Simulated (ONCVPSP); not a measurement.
**Pseudopotential generation for Mg: ONCV, PBEsol**

Aim: build the potential from the settings below, then test how well it stands in for the atom: other configurations, scattering, ghost states and the plane-wave cutoff that it needs.

The numbers are computed with ONCVPSP 4.0.1 (PBEsol, scalar-relativistic, spin-unpolarised reference atom).

## 1. Starting point

Typed settings, in words:

```json
{
  "element": "magnesium (Mg, Z = 12)",
  "type": "optimised norm-conserving Vanderbilt (ONCV)",
  "frozen core": "[He]",
  "valence charge": "10",
  "reference configuration": "2s2 2p6 3s2",
  "partial waves": "2s+3s: rc 1.45 bohr, ncon 5, nbas 8, qcut 6.5 1/bohr, 2 projectors; 2p: rc 0.80 bohr, ncon 4, nbas 8, qcut 19.9 1/bohr, 2 projectors, debl 2 Ha; d scattering state at 0.33 Ha: rc 1.50 bohr, ncon 4, nbas 9, qcut 5.8 1/bohr, 2 projectors, debl 2.5 Ha",
  "local potential": "polynomial inside 0.60 bohr (lpopt 5, dvloc0 -1 Ha)",
  "core correction": "Teter function, fcfact 3.25, rcfact 1.2"
}
```

An earlier all-electron run gives the scale for the radii.

All-electron outer shells of the reference configuration (PBEsol, scalar-relativistic, ld1.x):

```tsv
shell	level (eV)	outermost node (bohr)	outermost maximum (bohr)
1s	-1256.64	–	0.09
2s	-79.59	0.18	0.55
2p	-46.55	–	0.48
3s	-4.68	0.90	2.56
3p	-1.30	0.96	3.50
```

## 2. The generation run

Mg.dat

```
# ATOM AND REFERENCE CONFIGURATION
# atsym  z   nc   nv     iexc    psfile
  Mg 12.00    1    3  -116133      upf
#
#   n    l    f
    1    0    2.00
    2    0    2.00
    2    1    6.00
    3    0    2.00
#
# PSEUDOPOTENTIAL AND OPTIMIZATION
# lmax
    2
#
#   l,   rc,      ep,       ncon, nbas, qcut
    0    1.45    0.00    5    8    6.50
    1    0.80    0.00    4    8   19.90
    2    1.50    0.33    4    9    5.80
#
# LOCAL POTENTIAL
# lloc, lpopt,  rc(5),   dvloc0
    4    5    0.60   -1.00
#
# VANDERBILT-KLEINMAN-BYLANDER PROJECTORs
# l, nproj, debl
    0    2    3.10
    1    2    2.00
    2    2    2.50
#
# MODEL CORE CHARGE
# icmod, fcfact, rcfact
    3    3.25    1.20
#
# LOG DERIVATIVE ANALYSIS
# epsh1, epsh2, depsh
   -4.00    5.00    0.02
#
# OUTPUT GRID
# rlmax, drl
    6.00    0.01
#
# TEST CONFIGURATIONS
# ncnf
    4
# nvcnf
#   n    l    f
    3
    2    0    2.00
    2    1    6.00
    3    0    1.00
#
    3
    2    0    2.00
    2    1    6.00
    3    0    0.00
#
    3
    2    0    2.00
    2    1    6.00
    3    0    1.50
#
    4
    2    0    2.00
    2    1    6.00
    3    0    0.00
    3    1    2.00
#
```

Command:

```console
oncvpsp.x < Mg.dat > Mg.out
```

Output in Mg.out (without the consistency checks and plot data):

```text
ONCVPSP  (Optimized Norm-Conservinng Vanderbilt PSeudopotential)
scalar-relativistic version 4.0.1

#   n    l    f        energy (Ha)
    1    0    2.00    -4.6180734E+01
    2    0    2.00    -2.9250022E+00
    2    1    6.00    -1.7107203E+00
    3    0    2.00    -1.7196491E-01

Reference configufation results
  iterations    26
  all-electron total energy (Ha)   -1.99840359D+02

Begin loop to  construct optimized pseudo wave functions
and semi-local pseudopoentials for all angular momenta

Calculating optimized projector #   1

 for l=   0

    Fraction of norm inside rc  0.976016
    Optimizing pswf for qcut=   6.49 a_B^-1,  ecut=  21.09 Ha
    Residual kinetic energy error=  3.77D-04 Ha

    Energy error per electron        Cutoff
         Ha          eV             Ha
         0.01000     0.27211       14.68
         0.00100     0.02721       19.15
         0.00010     0.00272       35.16
         0.00001     0.00027       70.46

Calculating optimized projector #   2

 for l=   0

    Fraction of norm inside rc  0.049974
    Optimizing pswf for qcut=   6.49 a_B^-1,  ecut=  21.09 Ha
    Residual kinetic energy error=  2.29D-05 Ha

    Energy error per electron        Cutoff
         Ha          eV             Ha
         0.01000     0.27211        9.35
         0.00100     0.02721       14.40
         0.00010     0.00272       18.58
         0.00001     0.00027       23.60

   Wellstate for l =  1  n =  3
     eigenvalue =   0.2893
     asymptotic potential =   0.7893
     half-point radius =  3.2101

Calculating optimized projector #   1

 for l=   1

    Fraction of norm inside rc  0.690110
    Optimizing pswf for qcut=  19.91 a_B^-1,  ecut= 198.28 Ha
    Residual kinetic energy error=  4.39D-08 Ha

    Energy error per electron        Cutoff
         Ha          eV             Ha
         0.01000     0.27211       99.65
         0.00100     0.02721      126.49
         0.00010     0.00272      148.76
         0.00001     0.00027      166.61

Calculating optimized projector #   2

 for l=   1

    Fraction of norm inside rc  0.047058
    Optimizing pswf for qcut=  19.91 a_B^-1,  ecut= 198.28 Ha
    Residual kinetic energy error=  1.16D-08 Ha

    Energy error per electron        Cutoff
         Ha          eV             Ha
         0.01000     0.27211       72.29
         0.00100     0.02721      105.25
         0.00010     0.00272      132.18
         0.00001     0.00027      153.92

   Wellstate for l =  2  n =  3
     eigenvalue =   0.3300
     asymptotic potential =   0.8300
     half-point radius =  4.9346

   Wellstate for l =  2  n =  4
     eigenvalue =   2.8300
     asymptotic potential =   3.3300
     half-point radius =  2.5686

Calculating optimized projector #   1

 for l=   2

    Fraction of norm inside rc  0.033468
    Optimizing pswf for qcut=   5.80 a_B^-1,  ecut=  16.83 Ha
    Residual kinetic energy error=  6.53D-05 Ha

    Energy error per electron        Cutoff
         Ha          eV             Ha
         0.01000     0.27211        3.99
         0.00100     0.02721       10.19
         0.00010     0.00272       15.81
         0.00001     0.00027       72.70

Calculating optimized projector #   2

 for l=   2

    Fraction of norm inside rc  0.287359
    Optimizing pswf for qcut=   5.80 a_B^-1,  ecut=  16.83 Ha
    Residual kinetic energy error=  1.04D-02 Ha

    Energy error per electron        Cutoff
         Ha          eV             Ha
         0.01000     0.27211       16.85
         0.00100     0.02721       25.15
         0.00010     0.00272       69.80
         0.00001     0.00027      148.54

Construct Vanderbilt / Kleinmman-Bylander projectors

B matrix Hermiticity error, ll=   0
   1   2    1.4735E-04

  Orthonormal projector coefficients  1.0952E+01  1.2364E+00

B matrix Hermiticity error, ll=   1
   1   2    1.5740E-04

  Orthonormal projector coefficients -1.3229E+01 -2.5698E+00

B matrix Hermiticity error, ll=   2
   1   2    3.6800E-05

  Orthonormal projector coefficients -1.5877E+01 -5.0620E+00

Model core correction analysis
  based on d2Exc/dn_idn_j

d2excae - all-electron derivatives

   -6.849999D-02   -6.202535D-02   -2.656284D-03
   -6.202636D-02   -6.528613D-02   -3.237278D-03
   -2.655933D-03   -3.236968D-03   -3.838351D-02

d2excps - pseudofunction derivatives with no core correction

   -6.899879D-02   -6.613328D-02   -2.753823D-03
   -6.613411D-02   -6.772635D-02   -3.412158D-03
   -2.753478D-03   -3.411862D-03   -3.839088D-02

rms 2nd derivative error    2.109037E-03

rmatch, rhocmatch    0.2162   83.5168

Teter function model core charge with specified parameters

d2excps - pseudofunction derivatives with core correction

   -6.588426D-02   -6.546104D-02   -2.583870D-03
   -6.546100D-02   -6.748013D-02   -3.374586D-03
   -2.583476D-03   -3.374296D-03   -3.838163D-02

rms 2nd derivative error    1.980589E-03

Pseudoatom total energy  -63.258088

Diagnostic tests using Vanderbilt-Kleinman-Bylander pseudopotentials
  1 or more projectors used as specified by nproj input data

   l    rcore       rmatch      e in        delta e   norm test  slope test

   0   1.4576627   1.5019205  -2.9250022   0.0000048   1.0001255   1.0001063
   0   1.4576627   1.5019205  -0.1719649   0.0000015   1.0000179   1.0000130

   1   0.8014178   0.8257505  -1.7107203  -0.0000485   1.0001185   1.0001539
   1   0.8014178   0.8257505   0.2892797  -0.0000310   1.0002622   1.0002622

   2   1.5019205   1.5475220   0.3300000   0.0000100   1.0000640   1.0000640
   2   1.5019205   1.5475220   2.8300000  -0.0000067   1.0008844   1.0008844

 Testing for bound ghosts
   n   l    E NL Schr. Eq   E Basis Diag.   E Cutoff

   1   0       -2.924997       -2.924992    124.40
   2   0       -0.171963       -0.064164    124.40

   2   1       -1.710769       -1.700833    470.37

 Testing for highly-localized positive-energy ghosts
       l    <radius>/rc     E Basis Diag.   E Cutoff

       2        0.386533        3.457210    195.06  WARNING - GHOST(+)

Test configuration 0

   n   l     f        eae           eps        diff
   1   0  2.0000  -46.18073371
   2   0  2.0000   -2.92500224   -2.92499744    4.80D-06
   2   1  6.0000   -1.71072028   -1.71076880   -4.85D-05
   3   0  2.0000   -0.17196491   -0.17196336    1.55D-06

    Total energies and differences
      AE_ref= -1.99840359D+02  AE_tst= -1.99840359D+02  dif=  0.00D+00
      PS_ref= -6.32580880D+01  PS_tst= -6.32580880D+01  dif= -1.42D-14
      PSP excitation error=  1.42D-14

Test configuration 1

   n   l     f        eae           eps        diff
   1   0  2.0000  -46.51888254
   2   0  2.0000   -3.25805783   -3.25826279   -2.05D-04
   2   1  6.0000   -2.04336711   -2.04357419   -2.07D-04
   3   0  1.0000   -0.41564434   -0.41565125   -6.91D-06

    Total energies and differences
      AE_ref= -1.99840359D+02  AE_tst= -1.99549283D+02  dif=  2.91D-01
      PS_ref= -6.32580880D+01  PS_tst= -6.29670037D+01  dif=  2.91D-01
      PSP excitation error= -7.81D-06

Test configuration 2

   n   l     f        eae           eps        diff
   1   0  2.0000  -46.93298535
   2   0  2.0000   -3.66231457   -3.66295903   -6.44D-04
   2   1  6.0000   -2.44663152   -2.44721937   -5.88D-04

    Total energies and differences
      AE_ref= -1.99840359D+02  AE_tst= -1.99004798D+02  dif=  8.36D-01
      PS_ref= -6.32580880D+01  PS_tst= -6.24224889D+01  dif=  8.36D-01
      PSP excitation error= -3.84D-05

Test configuration 3

   n   l     f        eae           eps        diff
   1   0  2.0000  -46.33920990
   2   0  2.0000   -3.08150963   -3.08158424   -7.46D-05
   2   1  6.0000   -1.86706563   -1.86717355   -1.08D-04
   3   0  1.5000   -0.28971252   -0.28971300   -4.83D-07

    Total energies and differences
      AE_ref= -1.99840359D+02  AE_tst= -1.99725374D+02  dif=  1.15D-01
      PS_ref= -6.32580880D+01  PS_tst= -6.31431006D+01  dif=  1.15D-01
      PSP excitation error= -2.32D-06

Test configuration 4

   n   l     f        eae           eps        diff
   1   0  2.0000  -46.32858002
   2   0  2.0000   -3.07046610   -3.07080313   -3.37D-04
   2   1  6.0000   -1.85498122   -1.85567240   -6.91D-04
   3   1  2.0000   -0.09691589   -0.09691857   -2.68D-06

    Total energies and differences
      AE_ref= -1.99840359D+02  AE_tst= -1.99578476D+02  dif=  2.62D-01
      PS_ref= -6.32580880D+01  PS_tst= -6.29962050D+01  dif=  2.62D-01
      PSP excitation error=  5.75D-08
```

Run time: 4 s. Hardware: 1 thread, shared host.

Partial waves on a coarse radial grid (AE all-electron, PS pseudo):

```tsv
r (bohr)	2s AE	2s PS	2p AE	2p PS
0.075	-0.5534	0.2535	0.1942	0.1117
0.150	-0.2014	0.4932	0.5173	0.3937
0.225	0.3071	0.7067	0.7969	0.7258
0.300	0.7313	0.8845	0.9913	0.9932
0.375	1.0170	1.0206	1.1029	1.1427
0.450	1.1748	1.1120	1.1475	1.1858
0.525	1.2333	1.1584	1.1433	1.1640
0.600	1.2229	1.1629	1.1063	1.1129
0.675	1.1677	1.1305	1.0484	1.0493
0.750	1.0861	1.0687	0.9786	0.9785
0.825	0.9910	0.9863	0.9030	0.9029
0.900	0.8913	0.8925	0.8259	0.8258
0.975	0.7927	0.7953	0.7501	0.7500
1.050	0.6988	0.7007	0.6774	0.6773
1.125	0.6116	0.6125	0.6089	0.6088
1.200	0.5322	0.5324	0.5453	0.5452
1.275	0.4608	0.4609	0.4867	0.4867
1.350	0.3974	0.3974	0.4333	0.4333
1.425	0.3416	0.3416	0.3850	0.3849
1.500	0.2927	0.2927	0.3413	0.3413
1.575	0.2503	0.2502	0.3021	0.3021
1.650	0.2135	0.2135	0.2672	0.2671
1.725	0.1818	0.1818	0.2360	0.2359
1.800	0.1547	0.1547	0.2083	0.2082
1.875	0.1314	0.1314	0.1837	0.1837
1.950	0.1115	0.1115	0.1620	0.1619
```

Densities times 4π (e/bohr³); a dash where the program caps the true core:

```tsv
r (bohr)	pseudo valence	true core	model core
0.075	37.36	–	207.9
0.225	83.17	68.98	20.38
0.375	71.21	2.435	0.006887
0.525	39.58	0.09314	2.512e-05
0.675	20.22	0.00375	1.567e-05
0.825	10.06	0.0001582	0
0.975	4.888	6.805e-06	0
1.125	2.394	3.153e-07	0
1.275	1.222	0	0
1.425	0.6723	0	0
1.575	0.412	0	0
1.725	0.2855	0	0
1.875	0.2201	0	0
```

## 3. The configuration tests of the same run

Excitation and ionisation energies from 2s2 2p6 3s2, with the error of the potential.

```csv
valence configuration,charge,ΔE all-electron (eV),error AE − PS (meV)
2s2 2p6 3s1,+1,7.921,-0.2
2s2 2p6 3s0,+2,22.737,-1.0
2s2 2p6 3s1.5,+0.5,3.129,-0.1
2s2 2p6 3s0 3p2,0,7.126,0.0
```

## 4. Logarithmic derivatives

Taken from the files of the generation run. The phase is arctan(r·R′/R) of the radial function R, unwrapped, with energies in Ha. A pole is an energy at which the radial function vanishes at the test radius. The pseudo phase is shifted by a multiple of π to meet the all-electron one at the reference energy. Levels narrower than the energy grid can be missing from the poles. The last column is the largest difference on the grid between −0.5 and +0.5 Ha.

| channel | radius (bohr) | reference (Ha) | poles AE | poles PS | window around the reference with phases within 0.05 rad (Ha) | largest difference near zero (rad) |
| --- | --- | --- | --- | --- | --- | --- |
| s | 1.48 | -0.17 | -2.71 | -2.71 | the whole range | 0.000 |
| p | 0.81 | -1.71 | 1.38 | 1.38 | the whole range | 0.000 |
| d | 1.52 | 0.33 | 4.07 | 3.43, 4.21 | below 3.4 | 0.000 |

Phases (rad) along the scan:

```tsv
E (Ha)	d AE	d PS	s AE	s PS
-3.98	1.294	1.293	1.069	1.069
-3.50	1.274	1.273	0.742	0.742
-3.02	1.250	1.249	-1.113	-1.113
-2.54	1.220	1.220	-1.670	-1.670
-2.06	1.182	1.181	-1.823	-1.823
-1.58	1.131	1.130	-1.929	-1.929
-1.10	1.058	1.058	-2.041	-2.041
-0.62	0.949	0.949	-2.192	-2.192
-0.14	0.769	0.769	-2.430	-2.430
0.34	0.448	0.448	-2.832	-2.832
0.82	-0.093	-0.094	-3.395	-3.395
1.30	-0.671	-0.673	-3.874	-3.875
1.78	-1.038	-1.039	-4.163	-4.164
2.26	-1.244	-1.244	-4.333	-4.333
2.74	-1.371	-1.371	-4.440	-4.441
3.22	-1.458	-1.461	-4.514	-4.515
3.70	-1.526	-4.651	-4.569	-4.570
4.18	-1.584	-4.709	-4.612	-4.614
4.66	-1.640	-4.757	-4.648	-4.650
```

## 5. Convergence and ghost test

Read off the output, the cutoffs (Ha) at which the residual kinetic energy of the hardest occupied pseudo-wave falls to 1 and 0.1 mHa per electron: 126 Ha and 149 Ha.

The program's own ghost test: no bound ghost flagged; GHOST(+) flagged for d at 94.1 eV.

Cutoff (Ha) at which the first wave of each channel reaches a given error (Ha per electron):

```tsv
error	s	p	d
1.0e-02	14.7	99.6	4.0
3.2e-03	17.0	114.1	7.0
1.0e-03	19.1	126.5	10.2
3.2e-04	22.0	137.7	13.0
1.0e-04	35.2	148.8	15.8
3.2e-05	61.4	157.8	20.5
1.0e-05	70.5	166.6	72.7
```

## 6. Summary of results

| quantity | value |
| --- | --- |
| cutoffs for 1 and 0.1 mHa per electron, occupied waves | 126 Ha and 149 Ha |
| bound ghosts | none found |
| GHOST(+) flags | d at 94 eV |
| largest test error (AE − PS) | -1.0 meV, for 2s2 2p6 3s0 |
| largest phase difference near zero energy, channels read | 0.000 rad |
| rms error of d²Exc/dn², without and with the model core | 2.11 and 1.98 mHa |

In words: The worst unpolarised test, 2s2 2p6 3s0, is off by 1.0 meV on 22.7 eV; by total energies transferability rates as very good. It counts as very hard, with 126 Ha needed at the looser tolerance. At the looser tolerance the 2p wave is the slowest; 2s needs 19 Ha. The program's ghost test flags no bound state. Near zero energy the phases of the channels with partial waves agree within 0.001 rad. The program also flags highly localised states, GHOST(+) (d). These are tests on the free atom; a crystal test is still owed.
